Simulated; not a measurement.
# CH6AlBO: single point from an input written key by key

A script is to give a single point from an input written key by key; the system is CH6AlBO. SMILES: [CH3][AlH][BH]O.

Program: an electronic-structure code through its Python package. Level of theory: PBE/cc-pVDZ. These are calculated values, not measurements.

## 1. The system

Bond lengths: C1–Al2 1.940 Å, Al2–B3 2.037 Å, B3–O4 1.432 Å, C1–H5 1.095 Å, C1–H6 1.131 Å, C1–H7 1.151 Å, Al2–H8 1.624 Å, B3–H9 1.202 Å, O4–H10 0.996 Å. Angles: C1–Al2–B3 118.1°, C1–Al2–H8 122.4°, B3–Al2–H8 119.5°, Al2–C1–H5 113.0°, Al2–C1–H6 111.8°, Al2–C1–H7 108.8°, H5–C1–H6 111.3°, H5–C1–H7 107.4°, H6–C1–H7 104.1°, Al2–B3–O4 124.2°, Al2–B3–H9 121.7°, O4–B3–H9 114.0°, B3–O4–H10 108.9°.

No structure file is read: the coordinates are typed or built in the script.

## 2. Script

Input file run_deck.py:

```python
# -*- coding: utf-8 -*-
"""CH6AlBO through the session interface."""

import dft as az

DECK = """
crystal:
  periodic: [false, false, false]
  atoms:
    - { symbol: C, position_ang: [-1.5891, 0.4967, -0.3454] }
    - { symbol: Al, position_ang: [0.2656, 0.3115, -0.882] }
    - { symbol: B, position_ang: [1.5134, -0.7501, 0.328] }
    - { symbol: O, position_ang: [1.1206, -1.3323, 1.5759] }
    - { symbol: H, position_ang: [-2.1148, -0.4621, -0.2868] }
    - { symbol: H, position_ang: [-1.6915, 1.0814, 0.6178] }
    - { symbol: H, position_ang: [-2.1377, 1.1419, -1.1248] }
    - { symbol: H, position_ang: [0.8478, 0.9748, -2.2457] }
    - { symbol: H, position_ang: [2.6824, -0.8728, 0.0772] }
    - { symbol: H, position_ang: [1.1863, -0.6403, 2.2886] }
basis:
  gaussian: { orbitals: cc-pVDZ }
hamiltonian:
  xc: pbe
"""


def main():
    session = az.Session.from_yaml(DECK)
    rep = session.plan(threads=1).execute().report

    for key in ("converged", "free_energy_ev", "reference_energy_ev", "n_frozen", "n_occupied", "n_virtual"):
        print(f"{key:22s} {rep[key]}")
    symbols = ["C", "Al", "B", "O", "H", "H", "H", "H", "H", "H"]


if __name__ == "__main__":
    main()
```

## 3. Launch

Run with:

```sh
$ python run_deck.py
```

The log of the run:

```text
converged              True
free_energy_ev         -10445.40506188321
reference_energy_ev    -10445.40506188321
n_frozen               0
n_occupied             [19, 19]
n_virtual              [71, 71]
```

Wall time 2.2 s (1 thread of Arm Neoverse V1, shared host); peak memory 0.16 GiB.

## 4. What the engine kept of the run

From the engine's report, whether the script printed it or not:

```csv
item,value
SCF cycles in all,18
orbitals,90
total energy (eV),-10445.40506
```

## 5. Outcome

| quantity | value |
| --- | --- |
| total energy | -10445.4051 eV |

The run converged in 18 cycles with 90 orbitals. The geometry is a force-field or estimated start, not a minimum of this method, and the basis set is short of its limit.
